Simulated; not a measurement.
# LiSnH3: a trial structure relaxed, part 2 of 3

The task: take a trial cell of LiSnH3 to zero force and stress.

DFT PBE, scalar-relativistic, plane waves, PAW.

### 3 Coarse relaxation

input.yaml reads:

```yaml
crystal:
  lattice:
    - [6.08135028, 0.0, 0.0]
    - [0.0, 6.08135028, 0.0]
    - [0.0, 0.0, 4.30016402]
  atoms:
    - { symbol: Li, position: [0.5, 0.0, 0.01692018] }
    - { symbol: Li, position: [0.0, 0.5, 0.98307982] }
    - { symbol: Sn, position: [0.0, 0.0, 0.5] }
    - { symbol: Sn, position: [0.5, 0.5, 0.5] }
    - { symbol: H, position: [0.75, 0.75, 0.0] }
    - { symbol: H, position: [0.75, 0.25, 0.0] }
    - { symbol: H, position: [0.5, 0.0, 0.5] }
    - { symbol: H, position: [0.25, 0.25, 0.0] }
    - { symbol: H, position: [0.25, 0.75, 0.0] }
    - { symbol: H, position: [0.0, 0.5, 0.5] }
basis:
  ecutwfc: 420
kpoints:
  mp_grid: { grid: [4, 4, 4] }
hamiltonian:
  xc: pbe
scf:
  occupations: { method: gaussian, width: 0.1 }
  lower_state_search: "off"
output:
  forces: true
  stress: true
  eigenvalues: true
relax:
  adjacent_minimum: "off"
  f_tol: 0.04
  max_steps: 70
  cell: { stress_tol: 0.4 }
```

Launch:

```sh
dft run input.yaml --threads 1 --pin off --max-ram 2048MiB --backend cpu --events-out ev --progress --plain --runs-dir out
```

Standard output:

```text
Warning: RAYON_NUM_THREADS=1 ignored (pool sized by the plan → 1); use --threads N
Engine: dft, aarch64-unknown-linux-gnu
Pseudopotentials: kind: paw
Pseudopotential: Li, paw, valence charge 3, recommended cutoff 420 eV (normal), Li.paw
Pseudopotential: Sn, paw, valence charge 14, recommended cutoff 420 eV (normal), Sn.paw
Pseudopotential: H, paw, valence charge 1, recommended cutoff 420 eV (normal), H.paw
Functional definition: PBE
  parameter kappa = 0.804
  parameter beta = 0.06672455060314922
  exchange = pbe_x(kappa = kappa, mu = beta*pi^2/3)
  correlation = pbe_c(beta = beta)
Crystal: 10 atoms, lattice volume = 159.032 Å³
Basis set: ecut = 420 eV, 3147 PW (Γ), exchange–correlation on 90×90×60 points (8 copies of the dense FFT grid, shifted against one another)
Bands: 30, of which v1, the nominal top of the filled ones, is band 20 counted from 1 (19 counted from 0)
Symmetry: 16 space group operations
Space group: P4/nmm (ITA 129), of the structure as read, at distance tolerance 5.4e-5 Å
k-points: 18 of 64
Non-local potential: Li, projectors of the file, l = 0: 3, l = 1: 2, l = 2: 1
Non-local potential: Sn, projectors of the file, l = 0: 2, l = 1: 2, l = 2: 2, l = 3: 2
Non-local potential: H, projectors of the file, l = 0: 2, l = 1: 1
PAW form: soft (Blöchl's): semilocal exchange-correlation on the pseudo side does not see the compensation charge
PAW one-centre angular grid: Li, 110 points (default); XC on 64 Gauss nodes
PAW one-centre angular grid: Sn, 590 points (default); XC on 64 Gauss nodes
PAW one-centre angular grid: H, 110 points (default); XC on 64 Gauss nodes
Initial density: superposition of atomic densities (neutral atoms: chi_scale 0, normalization atom), corrected by the library's trained network
Initial wavefunctions: pseudopotential atomic-orbital guess
Functional: x = pbe(κ = 0.804, μ = 0.2195149727645171), c = pbe(β = 0.06672455060314922)
SCF iter   1: F=—  HF=-12548.199901 eV  |F-HF|=—  |Δ(HF+E_count)|=         —  Δρ=3.81e-3  dr2=4.97e-2  ethr=1.77e-3  ⟨swp⟩=8.3  Hψ=2771  notcnv=0  defer=1
preconditioner: auto → Resta (q_TF=auto, 2.168 Å⁻¹)  ε∞=3.8  [insulator: Δε(μ)=0.144 eV  Ē_g=7.043 eV  σ=0.100 eV  W_gap=0.69  n_scr=30 (ndim 8)  ℏωp=11.8 eV  f_vac=0.000  D(μ)=1.33/eV (n_scr^D=4)  ε∞_Penn≈3.8]
SCF iter   2: F=—  HF=-12548.185681 eV  |F-HF|=—  |Δ(HF+E_count)|=   1.42e-2  Δρ=9.96e-4  dr2=4.34e-3  ethr=1.24e-4  ⟨swp⟩=1.1  Hψ=685  notcnv=0  defer=1
preconditioner: auto → Kerker (q_TF=auto, 2.168 Å⁻¹)  [metal: Δε(μ)=0.080 eV  Ē_g=7.028 eV  σ=0.100 eV  W_gap=0.43  n_scr=30 (ndim 8)  ℏωp=11.8 eV  f_vac=0.000  D(μ)=1.79/eV (n_scr^D=4)]
SCF iter   3: F=—  HF=-12548.185059 eV  |F-HF|=—  |Δ(HF+E_count)|=   6.22e-4  Δρ=5.59e-4  dr2=5.11e-4  ethr=1.09e-5  ⟨swp⟩=2.0  Hψ=570  notcnv=0  defer=1
SCF iter   4: F=—  HF=-12548.185070 eV  |F-HF|=—  |Δ(HF+E_count)|=   1.04e-5  Δρ=1.43e-4  dr2=6.89e-5  ethr=1.28e-6  ⟨swp⟩=2.6  Hψ=791  notcnv=0  defer=1
SCF iter   5: F=—  HF=-12548.185125 eV  |F-HF|=—  |Δ(HF+E_count)|=   5.55e-5  Δρ=4.38e-5  dr2=4.00e-6  ethr=1.72e-7  ⟨swp⟩=2.7  Hψ=809  notcnv=0  defer=1
SCF iter   6: F=—  HF=-12548.185127 eV  |F-HF|=—  |Δ(HF+E_count)|=   1.38e-6  Δρ=2.35e-5  dr2=2.16e-6  ethr=1.00e-8  ⟨swp⟩=2.1  Hψ=588  notcnv=0  defer=1
SCF iter   7: F=—  HF=-12548.185126 eV  |F-HF|=—  |Δ(HF+E_count)|=   3.23e-7  Δρ=6.05e-6  dr2=1.39e-7  ethr=5.40e-9  ⟨swp⟩=2.1  Hψ=584  notcnv=0  defer=1
SCF iter   8: F=-12548.185126 eV  HF=-12548.185126 eV  |F-HF|=1.13e-10  |Δ(HF+E_count)|=   8.55e-9  Δρ=1.16e-6  dr2=3.87e-9  ethr=2.50e-10  ⟨swp⟩=9.6  Hψ=2533  notcnv=0
SCF 1 converged in 8 iterations: F = -12548.185126 eV  dr2 = 3.87e-9
relax step   1: F+E_penalty+E_count = -12548.18512639 eV  Δ(F+E_penalty+E_count) = +0.000e0 eV  max|allowed force component| = 7.120e-2 eV/Å  Δτ_max = 0.0000 Å  P = -9.158 GPa  Ω = 159.032 Å³  (8 SCF iters, dr2 threshold 1.00e-7 eV, accepted)
Crystal: 10 atoms, lattice volume = 136.788 Å³
Basis set: ecut = 420 eV, 2713 PW (Γ), exchange–correlation on 90×90×60 points (8 copies of the dense FFT grid, shifted against one another)
Initial density: handed on by an earlier stage of this run
Initial wavefunctions: those handed on with the density
iter 1 solved again at ethr=4.11e-4 eV; its pass at ethr=3.10e-3 eV (dr2=1.64e-1 eV) is discarded
SCF iter   1: F=—  HF=-12549.443451 eV  |F-HF|=—  |Δ(HF+E_count)|=         —  Δρ=8.73e-3  dr2=1.65e-1  ethr=4.11e-4  ⟨swp⟩=1.1  Hψ=3054  notcnv=0
preconditioner: auto → Resta (q_TF=auto, 2.223 Å⁻¹)  ε∞=3.7  [insulator: Δε(μ)=0.173 eV  Ē_g=7.664 eV  σ=0.100 eV  W_gap=0.77  n_scr=30 (ndim 8)  ℏωp=12.7 eV  f_vac=0.000  D(μ)=0.92/eV (n_scr^D=4)  ε∞_Penn≈3.7]
SCF iter   2: F=—  HF=-12549.401555 eV  |F-HF|=—  |Δ(HF+E_count)|=   4.19e-2  Δρ=2.57e-3  dr2=1.81e-2  ethr=4.11e-4  ⟨swp⟩=1.4  Hψ=550  notcnv=0
preconditioner: auto → Kerker (q_TF=auto, 2.223 Å⁻¹)  [metal: Δε(μ)=0.085 eV  Ē_g=7.639 eV  σ=0.100 eV  W_gap=0.45  n_scr=30 (ndim 8)  ℏωp=12.7 eV  f_vac=0.000  D(μ)=1.69/eV (n_scr^D=4)]
SCF iter   3: F=—  HF=-12549.398259 eV  |F-HF|=—  |Δ(HF+E_count)|=   3.30e-3  Δρ=8.30e-4  dr2=1.11e-3  ethr=4.52e-5  ⟨swp⟩=1.8  Hψ=626  notcnv=0
SCF iter   4: F=—  HF=-12549.398421 eV  |F-HF|=—  |Δ(HF+E_count)|=   1.62e-4  Δρ=3.06e-4  dr2=2.71e-4  ethr=2.77e-6  ⟨swp⟩=2.0  Hψ=625  notcnv=0
SCF iter   5: F=—  HF=-12549.398402 eV  |F-HF|=—  |Δ(HF+E_count)|=   1.92e-5  Δρ=7.98e-5  dr2=7.75e-6  ethr=6.79e-7  ⟨swp⟩=2.3  Hψ=813  notcnv=0
SCF iter   6: F=—  HF=-12549.398405 eV  |F-HF|=—  |Δ(HF+E_count)|=   3.83e-6  Δρ=3.19e-5  dr2=2.06e-6  ethr=2.50e-9  ⟨swp⟩=8.2  Hψ=2487  notcnv=0
SCF iter   7: F=-12549.398405 eV  HF=-12549.398405 eV  |F-HF|=9.78e-9  |Δ(HF+E_count)|=   1.71e-7  Δρ=3.75e-6  dr2=3.08e-8  ethr=2.50e-9  ⟨swp⟩=5.3  Hψ=1931  notcnv=0
SCF 2 converged in 7 iterations: F = -12549.398405 eV  dr2 = 3.08e-8
relax step   2: F+E_penalty+E_count = -12549.39840515 eV  Δ(F+E_penalty+E_count) = -1.213e0 eV  max|allowed force component| = 8.891e-2 eV/Å  Δτ_max = 0.0141 Å  P = -7.875 GPa  Ω = 136.788 Å³  energy of the carried Pulay correction = +9.804e-3 eV  (7 SCF iters, dr2 threshold 1.00e-6 eV, accepted)
Crystal: 10 atoms, lattice volume = 116.677 Å³
Basis set: ecut = 420 eV, 2305 PW (Γ), exchange–correlation on 90×90×60 points (8 copies of the dense FFT grid, shifted against one another)
iter 1 solved again at ethr=3.64e-4 eV; its pass at ethr=3.10e-3 eV (dr2=1.46e-1 eV) is discarded
SCF iter   1: F=—  HF=-12550.301962 eV  |F-HF|=—  |Δ(HF+E_count)|=         —  Δρ=9.38e-3  dr2=1.47e-1  ethr=3.64e-4  ⟨swp⟩=1.2  Hψ=3050  notcnv=0
preconditioner: auto → Kerker (q_TF=auto, 2.282 Å⁻¹)  [metal: Δε(μ)=0.009 eV  Ē_g=8.389 eV  σ=0.100 eV  W_gap=0.05  n_scr=18 (ndim 8)  ℏωp=13.8 eV  f_vac=0.000  D(μ)=2.33/eV (n_scr^D=10)]
SCF iter   2: F=—  HF=-12550.266874 eV  |F-HF|=—  |Δ(HF+E_count)|=   3.51e-2  Δρ=4.45e-3  dr2=4.04e-2  ethr=3.64e-4  ⟨swp⟩=1.0  Hψ=540  notcnv=0
SCF iter   3: F=—  HF=-12550.255164 eV  |F-HF|=—  |Δ(HF+E_count)|=   1.17e-2  Δρ=8.67e-4  dr2=1.54e-3  ethr=1.01e-4  ⟨swp⟩=2.0  Hψ=614  notcnv=0
SCF iter   4: F=—  HF=-12550.254994 eV  |F-HF|=—  |Δ(HF+E_count)|=   1.70e-4  Δρ=2.56e-4  dr2=1.43e-4  ethr=3.85e-6  ⟨swp⟩=2.1  Hψ=684  notcnv=0
SCF iter   5: F=—  HF=-12550.254942 eV  |F-HF|=—  |Δ(HF+E_count)|=   5.17e-5  Δρ=8.31e-5  dr2=9.39e-6  ethr=3.58e-7  ⟨swp⟩=2.8  Hψ=892  notcnv=0
SCF iter   6: F=-12550.254944 eV  HF=-12550.254944 eV  |F-HF|=9.81e-8  |Δ(HF+E_count)|=   1.55e-6  Δρ=1.70e-5  dr2=3.55e-7  ethr=2.50e-9  ⟨swp⟩=7.8  Hψ=2442  notcnv=0
SCF 3 converged in 6 iterations: F = -12550.254944 eV  dr2 = 3.55e-7
relax step   3: F+E_penalty+E_count = -12550.25494383 eV  Δ(F+E_penalty+E_count) = -8.565e-1 eV  max|allowed force component| = 5.989e-2 eV/Å  Δτ_max = 0.0228 Å  P = -5.409 GPa  Ω = 116.677 Å³  energy of the carried Pulay correction = +2.004e-2 eV  (6 SCF iters, dr2 threshold 1.00e-6 eV, accepted)
Crystal: 10 atoms, lattice volume = 99.340 Å³
Basis set: ecut = 420 eV, 1949 PW (Γ), exchange–correlation on 90×90×60 points (8 copies of the dense FFT grid, shifted against one another)
iter 1 solved again at ethr=3.80e-4 eV; its pass at ethr=3.10e-3 eV (dr2=1.52e-1 eV) is discarded
SCF iter   1: F=—  HF=-12550.640692 eV  |F-HF|=—  |Δ(HF+E_count)|=         —  Δρ=1.10e-2  dr2=1.53e-1  ethr=3.80e-4  ⟨swp⟩=1.3  Hψ=3144  notcnv=0
preconditioner: auto → Kerker (q_TF=auto, 2.344 Å⁻¹)  [metal: Δε(μ)=0.039 eV  Ē_g=18.751 eV  σ=0.100 eV  W_gap=0.22  n_scr=18 (ndim 8)  ℏωp=22.4 eV  f_vac=0.000  D(μ)=1.33/eV (n_scr^D=4)]
SCF iter   2: F=—  HF=-12550.602218 eV  |F-HF|=—  |Δ(HF+E_count)|=   3.85e-2  Δρ=5.77e-3  dr2=4.92e-2  ethr=3.80e-4  ⟨swp⟩=1.1  Hψ=543  notcnv=0
SCF iter   3: F=—  HF=-12550.586234 eV  |F-HF|=—  |Δ(HF+E_count)|=   1.60e-2  Δρ=1.04e-3  dr2=1.15e-3  ethr=1.23e-4  ⟨swp⟩=2.1  Hψ=766  notcnv=0  defer=1
SCF iter   4: F=—  HF=-12550.586137 eV  |F-HF|=—  |Δ(HF+E_count)|=   9.70e-5  Δρ=3.20e-4  dr2=1.76e-4  ethr=2.89e-6  ⟨swp⟩=2.7  Hψ=869  notcnv=0  defer=2
SCF iter   5: F=—  HF=-12550.586058 eV  |F-HF|=—  |Δ(HF+E_count)|=   7.87e-5  Δρ=9.71e-5  dr2=1.15e-5  ethr=4.40e-7  ⟨swp⟩=2.5  Hψ=866  notcnv=0  defer=2
SCF iter   6: F=-12550.586058 eV  HF=-12550.586058 eV  |F-HF|=1.51e-7  |Δ(HF+E_count)|=   1.73e-7  Δρ=2.33e-5  dr2=6.36e-7  ethr=2.50e-9  ⟨swp⟩=6.0  Hψ=2482  notcnv=0
SCF 4 converged in 6 iterations: F = -12550.586058 eV  dr2 = 6.36e-7
relax step   4: F+E_penalty+E_count = -12550.58605805 eV  Δ(F+E_penalty+E_count) = -3.311e-1 eV  max|allowed force component| = 1.428e-2 eV/Å  Δτ_max = 0.0252 Å  P = +0.458 GPa  Ω = 99.340 Å³  energy of the carried Pulay correction = +3.014e-2 eV  (6 SCF iters, dr2 threshold 1.00e-6 eV, accepted)
Crystal: 10 atoms, lattice volume = 100.493 Å³
Basis set: ecut = 420 eV, 2013 PW (Γ), exchange–correlation on 90×90×60 points (8 copies of the dense FFT grid, shifted against one another)
iter 1 solved again at ethr=8.28e-6 eV; its pass at ethr=3.10e-3 eV (dr2=3.31e-3 eV) is discarded
SCF iter   1: F=—  HF=-12550.587333 eV  |F-HF|=—  |Δ(HF+E_count)|=         —  Δρ=1.75e-3  dr2=3.41e-3  ethr=8.28e-6  ⟨swp⟩=2.1  Hψ=2826  notcnv=0
preconditioner: auto → Resta (q_TF=auto, 2.340 Å⁻¹)  ε∞=2.4  [insulator: Δε(μ)=0.308 eV  Ē_g=18.891 eV  σ=0.100 eV  W_gap=0.54  n_scr=18 (ndim 8)  ℏωp=22.2 eV  f_vac=0.000  D(μ)=1.60/eV (n_scr^D=4)  ε∞_Penn≈2.4]
SCF iter   2: F=—  HF=-12550.586583 eV  |F-HF|=—  |Δ(HF+E_count)|=   7.51e-4  Δρ=6.30e-4  dr2=2.82e-4  ethr=8.28e-6  ⟨swp⟩=1.6  Hψ=562  notcnv=0
SCF iter   3: F=—  HF=-12550.586556 eV  |F-HF|=—  |Δ(HF+E_count)|=   2.71e-5  Δρ=2.37e-4  dr2=3.54e-5  ethr=7.04e-7  ⟨swp⟩=1.2  Hψ=545  notcnv=0
SCF iter   4: F=—  HF=-12550.586562 eV  |F-HF|=—  |Δ(HF+E_count)|=   6.47e-6  Δρ=3.93e-5  dr2=9.72e-7  ethr=8.84e-8  ⟨swp⟩=1.8  Hψ=613  notcnv=0
SCF iter   5: F=-12550.586562 eV  HF=-12550.586562 eV  |F-HF|=5.39e-9  |Δ(HF+E_count)|=   3.77e-7  Δρ=5.07e-6  dr2=1.81e-8  ethr=2.25e-9  ⟨swp⟩=6.4  Hψ=2281  notcnv=0
SCF 5 converged in 5 iterations: F = -12550.586562 eV  dr2 = 1.81e-8
relax step   5: F+E_penalty+E_count = -12550.58656249 eV  Δ(F+E_penalty+E_count) = -5.044e-4 eV  max|allowed force component| = 4.856e-2 eV/Å  Δτ_max = 0.0272 Å  P = -0.128 GPa  Ω = 100.493 Å³  energy of the carried Pulay correction = +2.942e-2 eV  (5 SCF iters, dr2 threshold 9.00e-7 eV, accepted)
Crystal: 10 atoms, lattice volume = 100.238 Å³
Basis set: ecut = 420 eV, 1941 PW (Γ), exchange–correlation on 90×90×60 points (8 copies of the dense FFT grid, shifted against one another)
iter 1 solved again at ethr=8.03e-7 eV; its pass at ethr=3.10e-3 eV (dr2=3.21e-4 eV) is discarded
SCF iter   1: F=—  HF=-12550.587645 eV  |F-HF|=—  |Δ(HF+E_count)|=         —  Δρ=6.95e-4  dr2=3.11e-4  ethr=8.03e-7  ⟨swp⟩=2.5  Hψ=2589  notcnv=0
preconditioner: auto → Resta (q_TF=auto, 2.341 Å⁻¹)  ε∞=2.4  [insulator: Δε(μ)=0.330 eV  Ē_g=18.885 eV  σ=0.100 eV  W_gap=0.61  n_scr=18 (ndim 8)  ℏωp=22.3 eV  f_vac=0.000  D(μ)=1.64/eV (n_scr^D=10)  ε∞_Penn≈2.4]
SCF iter   2: F=—  HF=-12550.587627 eV  |F-HF|=—  |Δ(HF+E_count)|=   1.82e-5  Δρ=3.69e-4  dr2=8.63e-5  ethr=7.77e-7  ⟨swp⟩=1.0  Hψ=540  notcnv=0
SCF iter   3: F=—  HF=-12550.587598 eV  |F-HF|=—  |Δ(HF+E_count)|=   2.86e-5  Δρ=2.61e-5  dr2=5.53e-7  ethr=2.16e-7  ⟨swp⟩=1.7  Hψ=584  notcnv=0
SCF iter   4: F=-12550.587598 eV  HF=-12550.587598 eV  |F-HF|=7.21e-9  |Δ(HF+E_count)|=   1.35e-7  Δρ=6.90e-6  dr2=3.55e-8  ethr=3.68e-10  ⟨swp⟩=7.0  Hψ=2287  notcnv=0
SCF 6 converged in 4 iterations: F = -12550.587598 eV  dr2 = 3.55e-8
relax step   6: F+E_penalty+E_count = -12550.58759781 eV  Δ(F+E_penalty+E_count) = -1.035e-3 eV  max|allowed force component| = 1.492e-3 eV/Å  Δτ_max = 0.0180 Å  P = -0.018 GPa  Ω = 100.238 Å³  energy of the carried Pulay correction = +2.958e-2 eV  (4 SCF iters, dr2 threshold 1.47e-7 eV, accepted)
Basis set: ecut = 420 eV, 1941 PW (Γ), exchange–correlation on 72×72×50 points (8 copies of the dense FFT grid, shifted against one another)
Initial wavefunctions: pseudopotential atomic-orbital guess (no wavefunctions were taken with the density)
iter 1 solved again at ethr=2.81e-7 eV; its pass at ethr=3.10e-3 eV (dr2=1.13e-4 eV) is discarded
SCF iter   1: F=—  HF=-12550.573036 eV  |F-HF|=—  |Δ(HF+E_count)|=         —  Δρ=5.95e-4  dr2=3.36e-5  ethr=2.81e-7  ⟨swp⟩=2.6  Hψ=3937  notcnv=0
preconditioner: auto → Resta (q_TF=auto, 2.341 Å⁻¹)  ε∞=2.4  [insulator: Δε(μ)=0.330 eV  Ē_g=18.888 eV  σ=0.100 eV  W_gap=0.62  n_scr=18 (ndim 8)  ℏωp=22.3 eV  f_vac=0.000  D(μ)=1.65/eV (n_scr^D=10)  ε∞_Penn≈2.4]
SCF iter   2: F=—  HF=-12550.573202 eV  |F-HF|=—  |Δ(HF+E_count)|=   1.66e-4  Δρ=3.06e-4  dr2=8.31e-6  ethr=8.40e-8  ⟨swp⟩=2.1  Hψ=673  notcnv=0
SCF iter   3: F=—  HF=-12550.573280 eV  |F-HF|=—  |Δ(HF+E_count)|=   7.86e-5  Δρ=2.11e-5  dr2=8.65e-8  ethr=2.08e-8  ⟨swp⟩=2.0  Hψ=687  notcnv=0
SCF iter   4: F=—  HF=-12550.573280 eV  |F-HF|=—  |Δ(HF+E_count)|=   2.34e-7  Δρ=2.89e-6  dr2=4.76e-9  ethr=1.60e-11  ⟨swp⟩=7.0  Hψ=2366  notcnv=0
SCF iter   5: F=-12550.573280 eV  HF=-12550.573280 eV  |F-HF|=7.75e-10  |Δ(HF+E_count)|=   5.53e-9  Δρ=8.24e-7  dr2=2.90e-10  ethr=1.19e-11  ⟨swp⟩=2.2  Hψ=1612  notcnv=0
SCF 7 converged in 5 iterations: F = -12550.573280 eV  dr2 = 2.90e-10
relax step   7: F+E_penalty+E_count = -12550.57328048 eV  Δ(F+E_penalty+E_count) = +1.432e-2 eV  max|allowed force component| = 1.479e-3 eV/Å  Δτ_max = 0.0000 Å  P = -0.105 GPa  Ω = 100.238 Å³  stress off target by 1.28e-1 GPa  SCF on the basis re-selected at this cell (its energy is not comparable with the rows above)  (5 SCF iters)
basis re-selected at this cell: Δ(F+E_penalty+E_count) = +1.432e-2 eV, ΔP = -0.087 GPa vs the last step (what re-selecting the basis moved, of the pressure what is left beyond the Pulay correction that the steps carried, after the strain that the cell walked since its last selection, with what the two solves' SCF thresholds leave and, on support functions, any second-order correction that the steps lacked; it is no measure of the basis error at this ecutwfc). The dense FFT grid was sized anew with the basis: this SCF ran on 36×36×25 points, the steps before it on 45×45×30, so part of this shift can come from that change (see relax.cell in the input reference). This SCF's stress stands 1.28e-1 GPa from its target on what of the cell is left free (relax.cell.stress_tol is 4.00e-1 GPa) and its largest allowed force component is 1.48e-3 eV/Å (relax.f_tol is 4.00e-2 eV/Å): within both
SCF converged after 5 iterations
Free energy (F): -12550.573280 eV
Harris-Foulkes:  -12550.573280 eV  (|F-HF|=7.75e-10)
Internal energy: -12550.565041 eV  (E = F + TS)
E sigma→0 (E₀):  -12550.569161 eV
Entropy (-TS):   -0.008240 eV (-0.824 meV/atom)
Fermi energy:    6.700256 eV
--- Per-component energies (eV) ---
  E_band       = -418.891488
  E_kinetic    = 494.095587
  E_local      = -2206.662521  (includes V_loc(G=0)·N_el)
  E_nonlocal   = -124.304432
  E_hartree    = 1217.759804
  E_xc         = -842.180159
  E_vxc        = -290.805959  (∫ρ·V_xc dr)
  E_paw        = -8309.771256  (= ΣΔE_a)
  E_vpaw       = -726.726945  (= ΣTr[D̂ρ^β])
  E_aug_tail   = -0.007191  (compensation charges beyond the density's cutoff)
  E_ewald      = -2779.494872
  E_smearing   = -0.008240  (= −TS)
  E_closure    = 0.000000  (closes the sum)
  Σ components = -12550.573280   (vs F -12550.573280, Δ=0.00e0)
--- Forces (eV/Å), atoms counted from 1 ---
  atom   1  Li     0.00000000     0.00000000     0.00125118
  atom   2  Li     0.00000000     0.00000000    -0.00125118
  atom   3  Sn     0.00000000     0.00000000    -0.00000000
  atom   4  Sn     0.00000000     0.00000000    -0.00000000
  atom   5  H      0.00000000     0.00000000     0.00000000
  atom   6  H     -0.00000000    -0.00000000     0.00000000
  atom   7  H      0.00000000     0.00000000     0.00147929
  atom   8  H     -0.00000000    -0.00000000     0.00000000
  atom   9  H     -0.00000000    -0.00000000     0.00000000
  atom  10  H      0.00000000     0.00000000    -0.00147929
  max |Σ_I F_I| component: 1.08e-30 eV/Å
--- Stress (GPa, compression-positive) ---
       -0.093340       0.000000       0.000000
        0.000000      -0.093340       0.000000
        0.000000       0.000000      -0.128043
  P = ⅓ Tr σ = -0.1049 GPa (-1.049 kbar)
--- Band table (eV; the first three rows and the last of 18) ---
  k-point 0: bands = ["-38.3779", "-38.3754", "-15.2176", "-15.1998", "-15.1847", "-15.1715", "-15.1578", "-15.1578", "-15.1419", "-15.1419", "-15.1287", "-15.1074", "-3.6641", "0.3994", "1.4912", "1.4912", "3.5161", "5.7297", "5.7380", "7.2695", "7.9477", "7.9477", "7.9489", "10.4460", "10.4460", "11.2398", "14.2099", "15.4796", "15.9563", "15.9598"]
  k-point 1: bands = ["-38.3772", "-38.3747", "-15.1976", "-15.1883", "-15.1706", "-15.1704", "-15.1704", "-15.1542", "-15.1509", "-15.1509", "-15.1280", "-15.1067", "-3.0503", "0.9775", "2.1582", "2.1582", "2.5909", "3.4877", "5.9397", "6.7512", "7.8503", "7.8652", "7.8652", "8.6159", "8.6159", "11.7975", "12.4628", "14.7662", "14.7662", "15.0252"]
  k-point 2: bands = ["-38.3766", "-38.3741", "-15.1953", "-15.1830", "-15.1830", "-15.1697", "-15.1598", "-15.1598", "-15.1589", "-15.1272", "-15.1237", "-15.1061", "-1.8302", "0.1163", "1.9445", "3.4424", "3.4424", "3.4584", "5.4404", "5.4688", "5.4688", "6.1812", "6.7282", "9.8121", "9.8121", "11.6733", "12.4131", "12.4131", "12.6275", "13.6436"]
  k-point 17: bands = ["-38.3754", "-38.3754", "-15.1848", "-15.1848", "-15.1721", "-15.1721", "-15.1579", "-15.1579", "-15.1446", "-15.1446", "-15.1194", "-15.1194", "0.4079", "0.4079", "1.4833", "1.4833", "1.5039", "1.5039", "3.5012", "3.5012", "10.4232", "10.4232", "10.4455", "10.4455", "11.2536", "11.2536", "14.1963", "14.1963", "15.4936", "15.4936"]
--- Relaxed structure (6 steps of the walk, 6 accepted, 1 SCFs on fresh bases) ---
  F+E_penalty+E_count = -12550.57328048 eV   max|allowed force component| = 1.479e-3 eV/Å   (the final SCF, on the basis selected at the relaxed cell)
  cell:  # Å, volume = 100.2378 Å³
    - [5.214666174698977, -2.1617832705719668e-34, 0.0]
    - [0.0, 5.214666174698977, 0.0]
    - [0.0, 0.0, 3.6861958700094575]
  atoms:
    - { symbol: Li, position: [0.5, -1.5610887449342843e-35, -0.0002527471705589075] }
    - { symbol: Li, position: [2.767906489680912e-35, 0.5, 1.0002527471705591] }
    - { symbol: Sn, position: [1.9150891321798516e-35, 1.4061821650835708e-35, 0.5] }
    - { symbol: Sn, position: [0.5, 0.5, 0.5] }
    - { symbol: H, position: [0.7500000000000001, 0.7500000000000001, 8.747531268891739e-36] }
    - { symbol: H, position: [0.7500000000000001, 0.25, -4.8986175105793734e-36] }
    - { symbol: H, position: [0.5, 1.455858969452966e-35, 0.49977951791169245] }
    - { symbol: H, position: [0.25, 0.25, -2.4493087552896867e-36] }
    - { symbol: H, position: [0.25, 0.7500000000000001, 5.598420012090713e-36] }
    - { symbol: H, position: [1.445189087736271e-35, 0.5, 0.5002204820883076] }
```

Wall time 47 s (1 thread of Arm Neoverse V1, shared host); peak memory 0.42 GiB.

Relaxation path:

| step | E - E(step 1) (eV/cell) | largest force component (eV/Å) | pressure (GPa) | volume (Å³) |
| --- | --- | --- | --- | --- |
| 1 | 0.0000 | 0.0712 | -9.16 | 159.03 |
| 2 | -1.2133 | 0.0889 | -7.88 | 136.79 |
| 3 | -2.0698 | 0.0599 | -5.41 | 116.68 |
| 4 | -2.4009 | 0.0143 | 0.46 | 99.34 |
| 5 | -2.4014 | 0.0486 | -0.13 | 100.49 |
| 6 | -2.4025 | 0.0015 | -0.02 | 100.24 |
| 7 | -2.3882 | 0.0015 | -0.10 | 100.24 |

Step 1 is the start. Step 7 repeats the geometry before it on a plane-wave basis chosen anew for that cell, so its energy need not be comparable with the rows above.

|  | before | after | change |
| --- | --- | --- | --- |
| a (Å) | 6.081 | 5.215 | -14.3 % |
| b (Å) | 6.081 | 5.215 | -14.3 % |
| c (Å) | 4.300 | 3.686 | -14.3 % |
| volume (Å³/atom) | 15.90 | 10.02 | -37.0 % |
| shortest distance (Å) | 2.077 | 1.843 | -11.3 % |
| space group (0.01 Å) | P4/nmm | Pm-3m | changed |

Forces and stress were held to the start's 16 operations: a distortion of lower symmetry was not tested.

(Continued in part 3 of 3.)
